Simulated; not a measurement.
# C2H5NSi: molecular dynamics

Purpose: to follow the molecule's vibrations and see whether its bonds hold. The start is relaxed first. Runs: 250 steps of 0.5 fs under a Langevin thermostat at 300 K; 250 steps of 0.5 fs under a Langevin thermostat at 1500 K. SMILES of the start: C1=N[SiH2]C1.

Method: UKS revPBE/def2-SVP.

### Step 1. The system as given

Bond lengths: C1–N2 1.278 Å, N2–Si3 1.790 Å, C1–C4 1.492 Å, Si3–C4 1.931 Å, C1–H5 1.084 Å, Si3–H6 1.454 Å, Si3–H7 1.454 Å, C4–H8 1.088 Å, C4–H9 1.088 Å. Angles (14 of 16 angles, heavy atoms first): C1–N2–Si3 93.4°, N2–C1–C4 109.9°, N2–Si3–C4 75.1°, C1–C4–Si3 81.6°, N2–C1–H5 122.7°, C4–C1–H5 127.4°, N2–Si3–H6 114.3°, N2–Si3–H7 114.3°, C4–Si3–H6 115.9°, C4–Si3–H7 115.9°, C1–C4–H8 113.4°, C1–C4–H9 113.3°, Si3–C4–H8 119.1°, Si3–C4–H9 118.9°.

As a file:

```xyz
9

C     0.2259   -0.9093   -0.7447
N     0.6423    0.1588   -1.3096
Si    0.1408    1.2035    0.0543
C    -0.3596   -0.5840    0.5881
H     0.3086   -1.8860   -1.2074
H    -0.9569    2.1054   -0.2548
H     1.2446    1.7994    0.7899
H    -1.4148   -0.8356    0.6686
H     0.1691   -1.0522    1.4156
```

### Step 2. Preparing the start

Input file input.yaml:

```yaml
crystal:
  periodic: [false, false, false]
  atoms:
    - { symbol: C, position_ang: [0.22592, -0.90934, -0.7447] }
    - { symbol: "N", position_ang: [0.64226, 0.15883, -1.30956] }
    - { symbol: Si, position_ang: [0.14082, 1.20355, 0.0543] }
    - { symbol: C, position_ang: [-0.35959, -0.58399, 0.58807] }
    - { symbol: H, position_ang: [0.3086, -1.88595, -1.20744] }
    - { symbol: H, position_ang: [-0.95692, 2.10538, -0.25478] }
    - { symbol: H, position_ang: [1.24458, 1.79937, 0.78987] }
    - { symbol: H, position_ang: [-1.41481, -0.83559, 0.6686] }
    - { symbol: H, position_ang: [0.16914, -1.05225, 1.41563] }
magnetization:
  spin_polarized: true
basis:
  gaussian: { orbitals: def2-SVP }
hamiltonian:
  xc: revpbe
relax:
  f_tol: 0.02
  max_steps: 40
```

Started as:

```
> dft run input.yaml --threads 2 --pin off --max-ram 3072MiB --backend cpu --events-out ev --progress --plain --runs-dir out
```

Standard output, cut to the lines that bear on the results:

```text
Warning: RAYON_NUM_THREADS=2 ignored (pool sized by the plan → 2); use --threads N
[...]
Functional definition: revPBE
[...]
974 factors; their error is unknown
[...]
mean field -11513.97358558 eV, -423.1307248184 hartree, gradient 8.5e-6 eV, S^2 0.000000; 0 other end points of the search recorded, 0 dependent functions left out
[...]
reference -11513.97362456 eV, -423.1307262510 hartree; 19, 19 occupied and 66, 66 virtual orbitals, 974 factors
relax step   1: F+E_penalty+E_count = -11513.97358558 eV  Δ(F+E_penalty+E_count) = +0.000e0 eV  max|allowed force component| = 2.344e0 eV/Å  Δτ_max = 0.0000 Å  (31 SCF iters, accepted)
[...]
relax step   5: F+E_penalty+E_count = -11514.20715160 eV  Δ(F+E_penalty+E_count) = -1.090e-5 eV  max|allowed force component| = 2.808e-2 eV/Å  Δτ_max = 0.0031 Å  (33 SCF iters, accepted)
[...]
relax step   6: F+E_penalty+E_count = -11514.20721218 eV  Δ(F+E_penalty+E_count) = -6.059e-5 eV  max|allowed force component| = 6.636e-3 eV/Å  Δτ_max = 0.0019 Å  (26 SCF iters, accepted)
974 factors; their error is unknown
[...]
mean field -11514.20721218 eV, -423.1393104377 hartree, gradient 8.8e-6 eV, S^2 0.000000; 1 other end points of the search recorded, 0 dependent functions left out
[...]
reference -11514.20725159 eV, -423.1393118859 hartree; 19, 19 occupied and 66, 66 virtual orbitals, 974 factors
Total energy: -11514.20725159 eV, -423.1393118859 hartree
Atom 0 at     0.239181    -0.895209    -0.768319 Å, force     0.004486     0.002919    -0.005692 eV/Å
Atom 1 at     0.678170     0.165680    -1.383937 Å, force    -0.003818     0.001544     0.006636 eV/Å
Atom 2 at     0.137894     1.165051     0.049884 Å, force     0.002012    -0.001828    -0.004398 eV/Å
Atom 3 at    -0.371026    -0.602806     0.607759 Å, force    -0.000724    -0.002507     0.000989 eV/Å
Atom 4 at     0.309798    -1.917062    -1.217899 Å, force    -0.001757    -0.001580     0.002777 eV/Å
Atom 5 at    -0.955192     2.157928    -0.241841 Å, force    -0.000453     0.000843    -0.000062 eV/Å
Atom 6 at     1.246246     1.853370     0.800577 Å, force     0.000664     0.000803     0.000303 eV/Å
Atom 7 at    -1.450343    -0.851773     0.695206 Å, force    -0.000126    -0.000042    -0.000252 eV/Å
Atom 8 at     0.165272    -1.075170     1.458561 Å, force    -0.000284    -0.000152    -0.000302 eV/Å
Dipole moment:    -0.204690    -0.132972     0.393524 e Å
```

Run time: 25 s. Hardware: 2 threads of Arm Neoverse N1, shared host; peak memory 0.14 GiB.

Step by step:

| step | energy from step 1 (eV) | largest force component (eV/Å) |
| --- | --- | --- |
| 1 | 0.0000 | 2.3442 |
| 2 | -0.2135 | 0.6136 |
| 3 | -0.2326 | 0.1587 |
| 4 | -0.2336 | 0.0330 |
| 5 | -0.2336 | 0.0281 |
| 6 | -0.2336 | 0.0066 |

Step 1 is the start.

After: Bond lengths: C1–N2 1.303 Å, N2–Si3 1.829 Å, C1–C4 1.533 Å, Si3–C4 1.922 Å, C1–H5 1.119 Å, Si3–H6 1.505 Å, Si3–H7 1.505 Å, C4–H8 1.111 Å, C4–H9 1.111 Å. Angles (14 of 16 angles, heavy atoms first): C1–N2–Si3 88.6°, N2–C1–C4 113.8°, N2–Si3–C4 78.7°, C1–C4–Si3 79.0°, N2–C1–H5 122.2°, C4–C1–H5 124.1°, N2–Si3–H6 115.0°, N2–Si3–H7 115.0°, C4–Si3–H6 118.1°, C4–Si3–H7 118.1°, C1–C4–H8 114.5°, C1–C4–H9 114.5°, Si3–C4–H8 119.1°, Si3–C4–H9 119.0°.

Pairs that crossed the distance rule for bonds on the way: came closer C1–Si3.

### Step 3. Run 1

250 steps of 0.5 fs under a Langevin thermostat at 300 K, from the relaxed start. H is given a mass of 2.014 u.

Input file input.yaml:

```yaml
crystal:
  periodic: [false, false, false]
  atoms:
    - { symbol: C, position_ang: [0.239181, -0.895209, -0.768319] }
    - { symbol: "N", position_ang: [0.67817, 0.16568, -1.383937] }
    - { symbol: Si, position_ang: [0.137894, 1.165051, 0.049884] }
    - { symbol: C, position_ang: [-0.371026, -0.602806, 0.607759] }
    - { symbol: H, position_ang: [0.309798, -1.917062, -1.217899] }
    - { symbol: H, position_ang: [-0.955192, 2.157928, -0.241841] }
    - { symbol: H, position_ang: [1.246246, 1.85337, 0.800577] }
    - { symbol: H, position_ang: [-1.450343, -0.851773, 0.695206] }
    - { symbol: H, position_ang: [0.165272, -1.07517, 1.458561] }
magnetization:
  spin_polarized: true
basis:
  gaussian: { orbitals: def2-SVP }
hamiltonian:
  xc: revpbe
md:
  timestep: 0.5
  n_steps: 250
  ensemble: nvt_langevin
  temperature: 300.0
  initial_velocities: maxwell_boltzmann
  seed: 603388
  friction: 0.05
  masses: [{ species: H, mass: 2.014 }]
```

Started as:

```
> dft run input.yaml --threads 2 --pin off --max-ram 3072MiB --backend cpu --events-out ev --progress --plain --runs-dir out
```

Standard output, cut to the lines that bear on the results:

```text
Warning: RAYON_NUM_THREADS=2 ignored (pool sized by the plan → 2); use --threads N
[...]
[... 1 set-up line as earlier in the session ...]
[...]
974 factors; their error is unknown
[...]
mean field -11514.20721335 eV, -423.1393104808 hartree, gradient 5.9e-5 eV, S^2 0.000000; 0 other end points of the search recorded, 0 dependent functions left out
[...]
reference -11514.20725273 eV, -423.1393119277 hartree; 19, 19 occupied and 66, 66 virtual orbitals, 974 factors
md step     0: t =     0.00 fs  T =   266.7 K  F+E_penalty+E_count = -11514.20721335 eV  E_kin = 0.310224 eV  (30 SCF iters)
[...]
md step    30: t =    15.00 fs  T =   242.1 K  F+E_penalty+E_count = -11513.94334651 eV  E_kin = 0.281598 eV  (34 SCF iters)
[...]
md step    60: t =    30.00 fs  T =   382.2 K  F+E_penalty+E_count = -11513.97527121 eV  E_kin = 0.444617 eV  (33 SCF iters)
[...]
md step    90: t =    45.00 fs  T =   477.3 K  F+E_penalty+E_count = -11513.86105560 eV  E_kin = 0.555253 eV  (33 SCF iters)
[...]
md step   120: t =    60.00 fs  T =   328.5 K  F+E_penalty+E_count = -11513.91556512 eV  E_kin = 0.382189 eV  (34 SCF iters)
md step   121: t =    60.50 fs  T =   359.8 K  F+E_penalty+E_count = -11513.93221942 eV  E_kin = 0.418575 eV  (34 SCF iters)
md step   122: t =    61.00 fs  T =   368.0 K  F+E_penalty+E_count = -11513.94541950 eV  E_kin = 0.428112 eV  (34 SCF iters)
```

### Step 4. More of the same log: dynamics from the start

The log, continued, cut to the lines that bear on the results:

```text
md step   123: t =    61.50 fs  T =   372.2 K  F+E_penalty+E_count = -11513.95304167 eV  E_kin = 0.433010 eV  (33 SCF iters)
[...]
md step   155: t =    77.50 fs  T =   477.5 K  F+E_penalty+E_count = -11514.07123168 eV  E_kin = 0.555453 eV  (33 SCF iters)
[...]
md step   187: t =    93.50 fs  T =   358.9 K  F+E_penalty+E_count = -11514.00776277 eV  E_kin = 0.417538 eV  (33 SCF iters)
[...]
md step   219: t =   109.50 fs  T =   339.1 K  F+E_penalty+E_count = -11513.97564453 eV  E_kin = 0.394512 eV  (32 SCF iters)
[...]
md step   249: t =   124.50 fs  T =   447.2 K  F+E_penalty+E_count = -11513.93448354 eV  E_kin = 0.520195 eV  (33 SCF iters)
[...]
md step   250: t =   125.00 fs  T =   394.9 K  F+E_penalty+E_count = -11513.94162455 eV  E_kin = 0.459437 eV  (32 SCF iters)
Total energy: -11513.94166346 eV, -423.1295517022 hartree
Atom 0 at     0.442241    -0.912071    -0.551585 Å, force    -1.272003    -0.893499     0.491414 eV/Å
Atom 1 at     0.743533     0.127544    -1.205627 Å, force     0.931465     2.805384    -0.460117 eV/Å
Atom 2 at     0.192374     1.129370     0.274486 Å, force     0.437996    -0.364808    -0.631321 eV/Å
Atom 3 at    -0.333742    -0.650711     0.739891 Å, force     1.455096    -0.702279     0.470896 eV/Å
Atom 4 at     0.583522    -1.868176    -1.044566 Å, force     0.170383    -1.346081    -0.013822 eV/Å
Atom 5 at    -0.812805     2.160421     0.008004 Å, force    -0.727863     0.404832    -0.162671 eV/Å
Atom 6 at     1.252234     1.866238     1.022469 Å, force     0.322493    -0.180863     0.176442 eV/Å
Atom 7 at    -1.385311    -0.854354     0.551857 Å, force    -0.787710    -0.232872     0.211793 eV/Å
Atom 8 at     0.080037    -1.258038     1.594764 Å, force    -0.529857     0.510186    -0.082612 eV/Å
Dipole moment:    -0.207255    -0.141985     0.389580 e Å
```

It took 14 min on 2 threads of Arm Neoverse N1, shared host; peak memory 0.15 GiB.

### Step 5. The trajectory

One step in 18; energies are changes from step 0:

| time (fs) | T (K) | potential energy change (meV/atom) |
| --- | --- | --- |
| 0.0 | 267 | 0.0 |
| 9.0 | 202 | 14.8 |
| 18.0 | 268 | 25.2 |
| 27.0 | 325 | 27.3 |
| 36.0 | 246 | 42.5 |
| 45.0 | 477 | 38.5 |
| 54.0 | 353 | 28.5 |
| 63.0 | 372 | 29.0 |
| 72.0 | 385 | 37.2 |
| 81.0 | 273 | 34.7 |
| 90.0 | 303 | 25.0 |
| 99.0 | 263 | 22.7 |
| 108.0 | 340 | 24.1 |
| 117.0 | 251 | 36.9 |
| 125.0 | 395 | 29.5 |

time (fs), T (K) and a bar:
```
      0.0        267 #########
      5.5        162 
     11.0        183 ##
     16.5        227 ######
     21.5        204 ####
     27.0        325 ##############
     32.5        344 ################
     38.0        333 ###############
     43.5        405 #####################
     49.0        172 #
     54.5        344 ################
     60.0        329 ##############
     65.0        302 ############
     70.5        357 #################
     76.0        507 ##############################
     81.5        276 ##########
     87.0        321 ##############
     92.5        311 #############
     98.0        327 ##############
    103.5        192 ###
    108.5        350 ################
    114.0        475 ###########################
    119.5        211 ####
    125.0        395 ####################
```

### Step 6. Positions and forces

Extended XYZ, with forces in eV/Å:

```xyz
9
time_fs=15.5 T=239 dE=0.2617
C     0.197   -0.902   -0.708   -0.190    0.990   -1.964
N     0.756    0.130   -1.349   -1.012   -0.903    1.060
Si    0.141    1.191    0.037    1.857   -1.137    0.896
C    -0.440   -0.558    0.613    1.337   -0.263    0.716
H     0.087   -1.895   -1.226    0.385    0.035    0.279
H    -0.982    2.087   -0.141   -0.604    0.849   -0.385
H     1.351    1.778    0.826   -0.793    0.021   -0.353
H    -1.489   -0.805    0.784   -0.664   -0.162   -0.164
H     0.146   -1.111    1.409   -0.316    0.570   -0.085
9
time_fs=31.0 T=337 dE=0.2640
C     0.103   -0.881   -0.744    1.704   -0.557    0.282
N     0.737    0.132   -1.277   -0.437   -0.688   -1.192
Si    0.196    1.145    0.072   -0.386    0.317    0.726
C    -0.416   -0.579    0.658    0.719    0.528   -0.797
H     0.234   -1.946   -1.117   -0.446    0.504   -0.224
H    -0.881    2.146   -0.154   -0.326    0.136   -0.257
H     1.278    1.915    0.695    0.585    0.161    0.496
H    -1.463   -0.743    0.736   -1.749   -0.215    0.420
H     0.104   -1.172    1.410    0.335   -0.186    0.546
9
time_fs=47.0 T=309 dE=0.5275
C     0.190   -0.948   -0.750   -1.897   -2.386   -0.540
N     0.722    0.060   -1.298    1.138    2.451   -0.300
Si    0.217    1.127    0.167   -2.030    0.238   -1.510
C    -0.451   -0.654    0.617    1.515    0.344    0.084
H     0.084   -1.920   -1.413    0.122    0.886    1.368
H    -1.047    2.139   -0.146    1.371   -1.046    0.218
H     1.265    2.003    0.745    0.352   -0.077    0.456
H    -1.477   -0.877    0.858   -1.350   -0.009   -0.390
H     0.059   -1.156    1.435    0.780   -0.401    0.615
9
time_fs=62.5 T=385 dE=0.2526
C     0.159   -0.948   -0.763    1.148    0.285    0.835
N     0.752    0.117   -1.232   -0.018   -0.071   -0.242
Si    0.202    1.151    0.213   -0.805   -1.754   -0.689
C    -0.377   -0.724    0.663   -0.062    0.652   -0.622
H     0.180   -1.970   -1.282   -0.226    0.849    0.157
H    -0.920    2.020   -0.216   -0.313    0.269   -0.070
H     1.116    2.018    1.004    0.416   -0.105    0.195
H    -1.444   -1.029    0.714   -0.081    0.191    0.535
H     0.220   -1.166    1.486   -0.060   -0.315   -0.099
9
time_fs=78.0 T=428 dE=0.1616
C     0.273   -0.869   -0.693   -0.601   -0.979   -1.163
N     0.747    0.208   -1.241    0.167    0.113    0.333
Si    0.136    1.113    0.237    0.610   -0.195   -0.165
C    -0.378   -0.684    0.654    0.983   -0.271    0.668
H     0.275   -1.889   -1.203    0.227    0.536    0.148
H    -0.836    2.144   -0.165   -0.617    0.263    0.024
H     1.149    1.782    1.099    0.277    0.084    0.177
H    -1.421   -0.951    0.779   -0.947   -0.216   -0.238
H     0.173   -1.351    1.372   -0.098    0.665    0.215
9
time_fs=94.0 T=310 dE=0.2032
C     0.367   -0.876   -0.706   -0.541    0.571    0.237
N     0.745    0.253   -1.266   -0.325   -0.684    0.631
Si    0.107    1.118    0.238   -0.136    0.455    0.011
C    -0.390   -0.690    0.656    3.252    0.673    0.194
H     0.503   -1.890   -1.160    0.199    0.148   -0.130
H    -1.054    2.151    0.073    0.741   -0.444    0.005
H     1.268    1.675    1.082   -0.493   -0.034   -0.284
H    -1.421   -0.912    0.625   -1.839   -0.712    0.145
H     0.186   -1.097    1.561   -0.857    0.025   -0.810
9
time_fs=109.5 T=339 dE=0.2316
C     0.379   -0.913   -0.662   -0.457    0.260    1.147
N     0.707    0.214   -1.203    0.421    0.337   -1.005
Si    0.126    1.123    0.244   -0.156    0.203    1.029
C    -0.358   -0.705    0.679    1.882    0.522    0.753
H     0.607   -1.896   -1.104    0.099   -0.376   -0.273
H    -0.917    2.227    0.246   -0.040   -0.252   -0.437
H     1.236    1.774    1.064   -0.047   -0.354   -0.223
H    -1.374   -0.988    0.699   -2.211   -0.363   -0.446
H    -0.007   -1.161    1.646    0.509    0.023   -0.547
9
time_fs=125.0 T=395 dE=0.2656
C     0.442   -0.912   -0.552   -1.272   -0.893    0.491
N     0.744    0.128   -1.206    0.931    2.805   -0.460
Si    0.192    1.129    0.275    0.438   -0.365   -0.631
C    -0.334   -0.651    0.740    1.455   -0.702    0.471
H     0.584   -1.868   -1.045    0.170   -1.346   -0.014
H    -0.813    2.160    0.008   -0.728    0.405   -0.163
H     1.252    1.866    1.022    0.323   -0.181    0.176
H    -1.385   -0.854    0.552   -0.788   -0.233    0.212
H     0.080   -1.258    1.595   -0.530    0.510   -0.083
```

Reading of run 1. Against a set 300 K the second half averages 326 K with a spread of 75 K. No bond forms or breaks.

(Continued in part 2 of 2.)
